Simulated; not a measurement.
# GePtS3: a trial structure relaxed, part 4 of 4

Aim: relax GePtS3 from this start, hexagonal perovskite (2H) type (P6_3/mmc, No. 194), and see where it ends.

DFT PBE, scalar-relativistic, plane waves, PAW. The steps go on from the part before.

### Step 5. Changing settings: ecutwfc 500 eV, chi_scale 0.3

Contents of input.yaml:

```yaml
crystal:
  lattice:
    - [5.7721723553, 0.0, 0.0]
    - [-2.8860861776, 4.9988478947, 0.0]
    - [0.0, 0.0, 6.4470849577]
  atoms:
    - { symbol: Ge, position: [0.0, 0.0, 0.5] }
    - { symbol: Ge, position: [0.0, 0.0, 0.0] }
    - { symbol: Pt, position: [0.3333333333, 0.6666666667, 0.75] }
    - { symbol: Pt, position: [0.6666666667, 0.3333333333, 0.25] }
    - { symbol: S, position: [0.1773123892, 0.3546247785, 0.25] }
    - { symbol: S, position: [0.8226876108, 0.1773123892, 0.75] }
    - { symbol: S, position: [0.8226876108, 0.6453752215, 0.75] }
    - { symbol: S, position: [0.1773123892, 0.8226876108, 0.25] }
    - { symbol: S, position: [0.6453752215, 0.8226876108, 0.25] }
    - { symbol: S, position: [0.3546247785, 0.1773123892, 0.75] }
basis:
  ecutwfc: "500 eV"
kpoints:
  mp_grid: { grid: [6, 6, 6] }
hamiltonian:
  xc: pbe
scf:
  occupations: { method: gaussian, width: 0.1 }
  initial_density: { chi_scale: 0.3 }
output:
  forces: true
  eigenvalues: true
  stress: true
```

Started as:

```sh
> dft run input.yaml --threads 1 --pin off --max-ram 2560MiB --backend cpu --events-out ev --progress --plain --runs-dir out
```

Standard output, cut to the lines that bear on the results:

```text
Warning: RAYON_NUM_THREADS=1 ignored (pool sized by the plan → 1); use --threads N
[...]
Pseudopotentials: kind: paw
Pseudopotential: Ge, paw, valence charge 14, recommended cutoff 420 eV (normal), Ge.paw
Pseudopotential: Pt, paw, valence charge 18, recommended cutoff 420 eV (normal), Pt.paw
Pseudopotential: S, paw, valence charge 6, recommended cutoff 420 eV (normal), S.paw
Functional definition: PBE
[...]
Crystal: 10 atoms, lattice volume = 186.026 Å³
[...]
  atom   5  S     -0.00000000    -0.00335599     0.00000000
  atom   6  S      0.00290638    -0.00167800     0.00000000
  atom   7  S      0.00000000     0.00335599     0.00000000
  atom   8  S     -0.00290638     0.00167800     0.00000000
[...]
--- Stress (GPa, compression-positive) ---
       -0.034838       0.000000      -0.000000
        0.000000      -0.034838      -0.000000
       -0.000000      -0.000000      -0.027463
  P = ⅓ Tr σ = -0.0324 GPa (-0.324 kbar)
--- Band table (eV; the first three rows and the last of 28) ---
[...]
```

Run time: 31 s. Hardware: 1 thread of Arm Neoverse V1, shared host; peak memory 0.62 GiB.

| run | ending | energy change | pressure (GPa) | gap (eV) | force (eV/Å) | cycles | time |
| --- | --- | --- | --- | --- | --- | --- | --- |
| step 4 | converged | 0 | 0.0 | 0.00 | 0.00 | - | 100 s |
| variant | converged | -0.7 meV/atom | 0.0 | 0.00 | 0.00 | 10 | 31 s |

Changing the cutoff and start moves the energy by -0.7 meV/atom. More plane waves (500 against 420 eV) lower the energy, so the reference carries at least that much basis error.

### Step 6. Results

What follows sums up all 4 parts. Changes of volume or cell count from the first structure of part 1.

Formation energies count from the elements, computed with the same settings in runs not shown here.

```
                          quantity                                                                       value
                              cell  a = 5.772 Å, b = 5.772 Å, c = 6.447 Å, α = 90.00°, β = 90.00°, γ = 120.00°
                       space group                                                          P6_3/mmc (No. 194)
                            volume                                                               18.60 Å³/atom
                   gap on the mesh                                                                none (metal)
formation energy from the elements                                                              +0.578 eV/atom
```

In words: The space group stayed P6_3/mmc, and from the first guess the volume went from 19.53 to 18.60 Å³/atom. The formation energy of +0.58 eV/atom is positive, so the elements lie lower than this structure; another structure of the compound can lie lower. The runs treat Pt without spin-orbit coupling.
